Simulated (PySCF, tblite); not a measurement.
# C5H13B3FN: geometry, infrared bands and NMR shifts

Aim: predict the infrared bands and NMR shifts of C5H13B3FN (`BN(B(F)B(C)C)C1CC1`).

Programs: tblite 0.8.0 and PySCF 2.14.0, with density-fitted response routines of our own. Each step states its level of theory. These are calculated values for one molecule in the gas phase, unless marked as measured. Atoms count from 0, in the outputs and in this text.

### Step 1. The starting structure

23 atoms, charge 0, multiplicity 1; geometry from: force field or distance geometry start.

Bonds of the start (Å): B0–N1 1.52, N1–B2 1.53, B2–F3 1.44, B2–B4 1.67, B4–C5 1.59, B4–C6 1.60, N1–C7 1.48, C7–C8 1.53, C8–C9 1.51, C9–C7 1.52, B0–H10 1.18, B0–H11 1.18, C5–H12 1.12, C5–H13 1.11, C5–H14 1.10, C6–H15 1.11, C6–H16 1.11, C6–H17 1.10, C7–H18 1.11, C8–H19 1.11, C8–H20 1.11, C9–H21 1.11, C9–H22 1.12.

### Step 2. Geometry optimisation with GFN2-xTB

What the job is given:

```
{"job": {"kind": "relax", "xc": "GFN2-xTB", "basis": "xTB"}, "charge": 0, "multiplicity": 1}
B      1.395300     1.536600    -1.330200
N      0.839700     0.370100    -0.523300
B     -0.235700     0.897100     0.422200
F      0.074000     1.875800     1.439100
B     -1.814400     0.373600     0.251200
C     -2.946400     0.936200     1.214100
C     -2.168000    -0.674200    -0.901200
C      1.937200    -0.195800     0.294600
C      1.722300    -1.665800     0.656100
C      2.707400    -1.290700    -0.426200
H      1.906400     2.456700    -0.798600
H      1.347700     1.493600    -2.507200
H     -2.689500     0.685200     2.276200
H     -3.001900     2.038900     1.108500
H     -3.930600     0.501000     0.971600
H     -1.595600    -1.610100    -0.720400
H     -3.251200    -0.911700    -0.883000
H     -1.903400    -0.258800    -1.887700
H      2.487000     0.437100     1.024100
H      0.785700    -2.119700     0.278700
H      2.183000    -1.961400     1.618200
H      2.365900    -1.522100    -1.459200
H      3.780500    -1.364700    -0.107300
```

Launch:

```sh
OMP_NUM_THREADS=1 python probes_run.py task.json out
```

One launch serves the whole session: the jobs run in the order shown.

Log:

```text
step      E/eV     max force
  0    -779.80978    2.690
  1    -780.15473    1.706
  2    -780.37717    1.640
  3    -780.42390    0.492
  4    -780.45267    0.378
  5    -780.47463    0.442
  6    -780.50096    0.536
  7    -780.52594    0.389
  8    -780.54899    0.415
  9    -780.57856    0.538
 10    -780.62943    0.798
 11    -780.70046    1.145
 12    -780.79332    1.258
 13    -780.95030    1.046
 14    -781.09666    0.910
 15    -781.23724    0.813
 16    -781.30720    1.458
 17    -781.44289    0.968
 18    -781.53704    0.650
 19    -781.68413    0.837
 20    -781.71912    0.551
 21    -781.77198    0.656
 22    -781.79928    0.511
 23    -781.82317    0.457
 24    -781.85470    0.498
 25    -781.86801    0.404
 26    -781.87840    0.199
 27    -781.88504    0.164
 28    -781.89201    0.221
 29    -781.89776    0.229
 30    -781.90299    0.150
 31    -781.90833    0.146
 32    -781.91383    0.212
 33    -781.91916    0.214
 34    -781.92431    0.203
 35    -781.93024    0.280
 36    -781.93896    0.329
 37    -781.95176    0.317
 38    -781.96623    0.298
 39    -781.97826    0.287
 40    -781.98751    0.193
 41    -781.99572    0.219
 42    -782.00565    0.247
 43    -782.01717    0.273
 44    -782.02824    0.276
 45    -782.03842    0.238
 46    -782.04775    0.253
 47    -782.05805    0.216
 48    -782.06618    0.205
 49    -782.07177    0.148
 50    -782.07617    0.180
 51    -782.08239    0.208
 52    -782.08913    0.201
 53    -782.09504    0.166
 54    -782.09948    0.146
 55    -782.10331    0.165
 56    -782.10699    0.169
 57    -782.11086    0.129
 58    -782.11468    0.137
 59    -782.11866    0.154
 60    -782.12280    0.183
 61    -782.12625    0.161
 62    -782.12892    0.122
 63    -782.13171    0.109
 64    -782.13461    0.101
 65    -782.13693    0.100
 66    -782.13864    0.088
 67    -782.14039    0.083
 68    -782.14258    0.117
 69    -782.14522    0.123
 70    -782.14763    0.090
 71    -782.14943    0.091
 72    -782.15098    0.093
 73    -782.15290    0.104
 74    -782.15525    0.123
 75    -782.15776    0.128
 76    -782.16032    0.126
 77    -782.16381    0.123
 78    -782.16813    0.133
 79    -782.17254    0.116
 80    -782.17523    0.132
 81    -782.17702    0.104
 82    -782.17852    0.087
 83    -782.18054    0.097
 84    -782.18300    0.132
 85    -782.18626    0.140
 86    -782.19007    0.143
 87    -782.19381    0.138
 88    -782.19666    0.137
 89    -782.19957    0.126
 90    -782.20306    0.146
 91    -782.20684    0.153
 92    -782.21039    0.143
 93    -782.21398    0.143
 94    -782.21784    0.140
 95    -782.22215    0.102
 96    -782.22512    0.118
 97    -782.22670    0.073
 98    -782.22761    0.065
 99    -782.22841    0.053
100    -782.22918    0.050
101    -782.22996    0.047
102    -782.23087    0.055
103    -782.23142    0.055
104    -782.23181    0.039
105    -782.23206    0.031
106    -782.23226    0.024
107    -782.23244    0.029
108    -782.23264    0.032
109    -782.23289    0.043
110    -782.23323    0.050
111    -782.23368    0.047
112    -782.23420    0.044
113    -782.23477    0.047
114    -782.23536    0.052
115    -782.23597    0.059
116    -782.23654    0.054
117    -782.23705    0.041
118    -782.23756    0.050
119    -782.23814    0.061
120    -782.23885    0.059
121    -782.23947    0.041
122    -782.23988    0.049
123    -782.24014    0.033
124    -782.24036    0.035
125    -782.24055    0.029
126    -782.24076    0.034
127    -782.24098    0.041
128    -782.24126    0.047
129    -782.24168    0.052
130    -782.24235    0.060
131    -782.24342    0.069
132    -782.24481    0.078
133    -782.24615    0.070
134    -782.24720    0.052
135    -782.24792    0.048
136    -782.24849    0.059
137    -782.24877    0.091
138    -782.24959    0.055
139    -782.25022    0.050
140    -782.25090    0.043
141    -782.25133    0.038
142    -782.25163    0.044
143    -782.25194    0.033
144    -782.25216    0.033
145    -782.25244    0.032
146    -782.25267    0.029
147    -782.25290    0.032
148    -782.25314    0.035
149    -782.25342    0.042
150    -782.25369    0.038
151    -782.25389    0.040
152    -782.25406    0.026
153    -782.25421    0.024
154    -782.25434    0.025
155    -782.25446    0.028
156    -782.25463    0.024
157    -782.25474    0.021
158    -782.25484    0.017
159    -782.25490    0.015
160    -782.25494    0.013
161    -782.25496    0.010
162    -782.25498    0.007
```

The steps of the relaxation: (not every step is listed)

```csv
step,energy from step 0 (eV),largest force (eV/Å)
0,0.0000,2.6904
1,-0.3449,1.7061
2,-0.5674,1.6402
3,-0.6141,0.4917
4,-0.6429,0.3778
5,-0.6649,0.4418
6,-0.6912,0.5362
7,-0.7162,0.3886
8,-0.7392,0.4153
22,-1.9895,0.5109
36,-2.1292,0.3291
50,-2.2664,0.1805
64,-2.3248,0.1011
78,-2.3583,0.1332
92,-2.4006,0.1425
106,-2.4225,0.0244
120,-2.4291,0.0592
134,-2.4374,0.0524
148,-2.4434,0.0351
157,-2.4450,0.0212
158,-2.4451,0.0173
159,-2.4451,0.0153
160,-2.4452,0.0130
161,-2.4452,0.0103
162,-2.4452,0.0071
```

Close pairs (by a distance rule), those that changed most:

```csv
bond,before (Å),after (Å),change (Å)
B0–N1,1.523,1.405,-0.119
B2–F3,1.445,1.343,-0.102
N1–B2,1.526,1.439,-0.087
C9–H22,1.122,1.079,-0.043
N1–C7,1.481,1.448,-0.034
C9–H21,1.112,1.079,-0.033
C7–C8,1.529,1.499,-0.030
C5–H12,1.121,1.091,-0.030
```

The final coordinates are the input of the step that follows.

### Step 3. Infrared spectrum with GFN2-xTB

What the job is given:

```
{"job": {"kind": "ir", "xc": "GFN2-xTB", "basis": "xTB"}, "charge": 0, "multiplicity": 1}
B      0.793105     1.111844    -1.147269
N      0.830544     0.306150     0.002675
B     -0.364305    -0.085292     0.702965
F     -0.152398    -0.748751     1.851755
B     -1.914204     0.249722     0.162817
C     -2.690032     1.545863     0.630847
C     -2.686775    -0.733205    -0.807515
C      2.103140    -0.093481     0.565087
C      2.440025    -1.548867     0.689957
C      3.164815    -0.692150    -0.304706
H      1.789832     1.464782    -1.648617
H     -0.251526     1.424019    -1.571343
H     -3.184179     1.311866     1.575433
H     -2.043990     2.398250     0.828644
H     -3.472536     1.859979    -0.056688
H     -2.413426    -1.779358    -0.689821
H     -3.769708    -0.653424    -0.738969
H     -2.420002    -0.462468    -1.829977
H      2.425717     0.556288     1.373295
H      1.722672    -2.260149     0.310507
H      2.959929    -1.882413     1.574683
H      2.934684    -0.834467    -1.349168
H      4.193866    -0.427754    -0.114512
```

Log:

```text
mode    cm-1     km/mol
  1      40.0      0.39
  2      41.6      0.85
  3      52.9      0.14
  4      65.3      0.29
  5      93.9      1.13
  6     105.7      2.76
  7     131.7      1.35
  8     170.1      1.16
  9     220.8      1.65
 10     249.3      0.47
 11     290.7      3.22
 12     359.5      0.89
 13     363.1      1.05
 14     412.0      0.75
 15     448.2      1.53
 16     491.0      3.39
 17     576.7     44.31
 18     608.6     14.54
 19     692.4      0.24
 20     775.4     10.56
 21     807.1     14.13
 22     830.3    124.82
 23     846.7      0.48
 24     852.7     11.03
 25     863.1    132.78
 26     873.2      0.06
 27     921.1      1.65
 28     998.4      3.76
 29    1009.6     25.10
 30    1063.7     50.83
 31    1069.9      0.34
 32    1081.6      9.84
 33    1087.8      0.44
 34    1097.0     86.19
 35    1099.3     82.34
 36    1150.1      0.04
 37    1176.6     47.90
 38    1185.2    122.05
 39    1233.3    138.31
 40    1261.5     79.82
 41    1346.6    184.38
 42    1369.4    112.99
 43    1371.8     34.39
 44    1379.3      8.44
 45    1430.8      0.27
 46    1475.7      5.16
 47    1478.3      4.25
 48    1480.9      9.04
 49    1495.1      3.86
 50    1500.0      0.45
 51    2627.5    107.73
 52    2657.6    185.05
 53    2988.8      9.47
 54    2995.1     26.96
 55    2999.9     34.91
 56    3022.3      5.72
 57    3027.0     79.09
 58    3031.6      4.30
 59    3032.4     43.70
 60    3089.8     21.84
 61    3093.2     18.61
 62    3098.8      6.98
 63    3115.2     54.90
```

The strongest bands and the atoms that carry them (share of the mass-weighted mode):

```csv
cm⁻¹,km/mol,atoms
830,124.8,"B4 28 %, H17 16 %, H12 15 %"
863,132.8,"H10 36 %, H11 34 %, B0 25 %"
1185,122.0,"B2 49 %, F3 14 %, H10 10 %"
1233,138.3,"N1 29 %, B2 23 %"
1347,184.4,"N1 28 %, B0 25 %, H18 12 %, C7 12 %"
1369,113.0,"C7 30 %, N1 21 %, B0 12 %"
2628,107.7,"H10 53 %, H11 43 %"
2658,185.1,"H11 49 %, H10 40 %, B0 11 %"
```

### Step 4. Shielding tensors: PBE0/pcSseg-1

Settings changed since step 3:

```diff
@@ -1,2 +1,2 @@
-{"job": {"kind": "ir", "xc": "GFN2-xTB", "basis": "xTB"}, "charge": 0, "multiplicity": 1}
+{"job": {"kind": "nmr", "xc": "PBE0", "basis": "pcSseg-1"}, "charge": 0, "multiplicity": 1}
 B      0.793105     1.111844    -1.147269
```

Level: GIAO PBE0/pcSseg-1 NMR shielding, non-relativistic, gas phase.

Log:

```text
coarse grid: 18896 points
cycle   1  E = -426.8768890425  dE =  1.102e+00  |g| = 6.464e-01  |ddm| = 4.198e+00
cycle   2  E = -426.8461718731  dE =  3.072e-02  |g| = 8.073e-01  |ddm| = 1.119e+00
cycle   3  E = -426.9690891897  dE = -1.229e-01  |g| = 9.148e-02  |ddm| = 6.246e-01
cycle   4  E = -426.9703960476  dE = -1.307e-03  |g| = 3.651e-02  |ddm| = 9.512e-02
cycle   5  E = -426.9706435622  dE = -2.475e-04  |g| = 8.001e-03  |ddm| = 3.311e-02
cycle   6  E = -426.9706562864  dE = -1.272e-05  |g| = 2.955e-03  |ddm| = 8.004e-03
cycle   7  E = -426.9706579962  dE = -1.710e-06  |g| = 7.429e-04  |ddm| = 2.453e-03
final grid: 182096 points
cycle   8  E = -427.0261517872  dE = -7.529e-05  |g| = 9.900e-03  |ddm| = 3.681e-02
cycle   9  E = -427.0261446501  dE =  7.137e-06  |g| = 1.138e-02  |ddm| = 1.720e-02
cycle  10  E = -427.0261761819  dE = -3.153e-05  |g| = 1.003e-03  |ddm| = 9.284e-03
cycle  11  E = -427.0261763836  dE = -2.016e-07  |g| = 3.768e-04  |ddm| = 1.014e-03
cycle  12  E = -427.0261764123  dE = -2.874e-08  |g| = 8.798e-05  |ddm| = 3.479e-04
cycle  13  E = -427.0261764142  dE = -1.901e-09  |g| = 2.632e-05  |ddm| = 1.212e-04
cycle  14  E = -427.0261764143  dE = -1.256e-10  |g| = 8.321e-06  |ddm| = 2.732e-05
converged SCF energy = -427.0261764143

GIAO shielding tensors (ppm)
atom      isotropic    diamagn.    paramagn.     s11        s22        s33       span
  0 B       50.835     200.470    -149.635     15.673     20.059    116.772    101.099
  1 N       63.276     325.662    -262.387    -49.915     14.896    224.846    274.761
  2 B       55.245     193.481    -138.237      1.174     69.478     95.081     93.907
  3 F      223.233     472.661    -249.429     53.067    174.104    442.527    389.460
  4 B        3.312     197.008    -193.696    -65.245    -57.748    132.928    198.172
  5 C      166.408     252.860     -86.453    141.476    174.201    183.546     42.070
  6 C      167.662     254.007     -86.345    143.072    174.363    185.550     42.477
  7 C      152.439     240.064     -87.625    113.849    134.988    208.480     94.631
  8 C      175.642     252.506     -76.865    141.849    174.858    210.218     68.369
  9 C      176.922     257.341     -80.419    143.553    177.128    210.085     66.532
 10 H       26.055      32.889      -6.834     22.570     25.824     29.771      7.201
 11 H       26.982      34.878      -7.896     24.646     26.944     29.355      4.708
 12 H       30.971      29.751       1.220     27.098     29.362     36.453      9.354
 13 H       30.225      32.481      -2.256     26.688     29.812     34.175      7.486
 14 H       30.388      30.322       0.066     27.289     29.317     34.559      7.269
 15 H       30.324      32.846      -2.523     26.266     30.167     34.537      8.271
 16 H       30.463      30.115       0.348     27.005     29.409     34.976      7.971
 17 H       30.986      32.370      -1.384     27.338     29.617     36.001      8.663
 18 H       28.835      29.265      -0.429     22.398     27.247     36.861     14.463
 19 H       31.292      32.199      -0.907     27.001     28.292     38.584     11.583
 20 H       30.788      29.854       0.933     25.687     26.390     40.286     14.599
 21 H       31.242      32.726      -1.483     26.168     28.667     38.891     12.722
 22 H       30.907      29.763       1.143     25.300     26.659     40.761     15.462
```

Wall time 100 s (1 thread of Arm Neoverse N1, shared host); peak memory 1.1 GiB.

Shifts follow as δ = σ(reference) − σ, with reference shieldings (ppm) from runs at the same level and on the same kind of geometry: 1H TMS 31.72, 13C TMS 186.9, 19F CFCl3 170.9, 15N NH3 267.7, 11B BF3·OEt2 100.1. The references are single molecules in the gas phase, so shifts against H2O, NH3, PH3, H3PO4 or CFCl3 are not on the usual liquid scales and can be off by tens of ppm. Atoms listed in one row are averaged.

```csv
atoms,environment,σ (ppm),δ (ppm),δ scaled to CDCl3
C7,three-membered-ring carbon,152.4,34.5,31.7
"C5, C6",methyl carbon bonded to B,167.0,19.9,17.5
"C8, C9",three-membered-ring carbon,176.3,10.6,8.5
"H10, H11",hydrogen on a boron bonded to N,26.52,5.20,–
H18,hydrogen on a three-membered-ring carbon,28.84,2.88,2.82
"H12, H13, H14, H15, H16, H17",hydrogen on a methyl carbon bonded to B,30.56,1.16,1.20
"H20, H22",hydrogen on a three-membered-ring carbon,30.85,0.87,0.93
"H19, H21",hydrogen on a three-membered-ring carbon,31.27,0.45,0.53
B4,"boron bonded to 2 C, B",3.3,96.8,–
B0,"boron bonded to N, 2 H",50.8,49.2,–
B2,"boron bonded to B, F, N",55.2,44.8,–
N1,"nitrogen bonded to C, 2 B",63.3,204.5,–
F3,fluorine bonded to B,223.2,-52.3,–
```

The scaled column applies a straight-line fit of computed shieldings to shifts measured in CDCl3, and one for carbons that bear F (root-mean-square error 0.16 ppm for H, 1.9 ppm for C).

Charges from the same density, by scheme (e):

```csv
atoms,Mulliken,IAO,Hirshfeld,ESP fit
B0,0.17,0.03,0.13,0.15
N1,-0.63,-0.29,-0.16,-0.21
B2,0.73,0.43,0.20,0.30
F3,-0.31,-0.32,-0.14,-0.33
B4,0.00,0.19,0.15,0.63
"C5, C6",-0.50,-0.56,-0.19,-0.72
C7,-0.04,-0.03,0.01,0.17
"C8, C9",-0.19,-0.29,-0.09,-0.34
```

Mayer bond orders: B0–N1 1.25, N1–B2 1.01, B2–F3 1.06, B2–B4 0.97, B4–C5 1.06, B4–C6 1.05, N1–C7 0.89, C7–C8 0.98, C8–C9 0.97, C9–C7 0.98.

Ring of atoms C7, C8, C9: NICS(0) -41.0, NICS(1) -8.4, NICS(1)zz -20.7 ppm (means of both faces).

The two faces differ (NICS(1)zz -23.3 and -18.0 ppm).

In rings of three or four atoms NICS is ruled by the nearby σ bonds, so it says little on aromaticity.

### Step 5. What came out

| quantity | value |
| --- | --- |
| strongest single infrared mode (GFN2-xTB) | 2658 cm⁻¹, 185 km/mol |
| zero-point energy (GFN2-xTB) | 114.1 kcal/mol |
| 13C shifts against TMS (PBE0/pcSseg-1, means over atoms taken as alike) | 34.5, 19.9, 10.6 ppm |
| 1H shifts against TMS (PBE0/pcSseg-1, means over atoms taken as alike) | 5.20, 2.88, 1.16, 0.87, 0.45 ppm |
| 11B shifts against BF3·OEt2 (PBE0/pcSseg-1) | 96.8, 49.2, 44.8 ppm |
| 15N shifts against NH3 (PBE0/pcSseg-1) | 204.5 ppm |
| 19F shifts against CFCl3 (PBE0/pcSseg-1) | -52.3 ppm |

In words: Over 162 steps the energy fell by 2.445 eV; of the close pairs, B0–N1 changed most, 1.523 to 1.405 Å. No mode is imaginary among the 63: a minimum at this level. The strongest single mode, at 2658 cm⁻¹, moves mainly H11 and H10. GFN2-xTB is a fitted tight-binding method: band positions and strengths are rough. Its intensities can rank the bands wrongly. At PBE0/pcSseg-1: Shielding is most anisotropic at F3 (span 389 ppm, paramagnetic term -249 ppm).
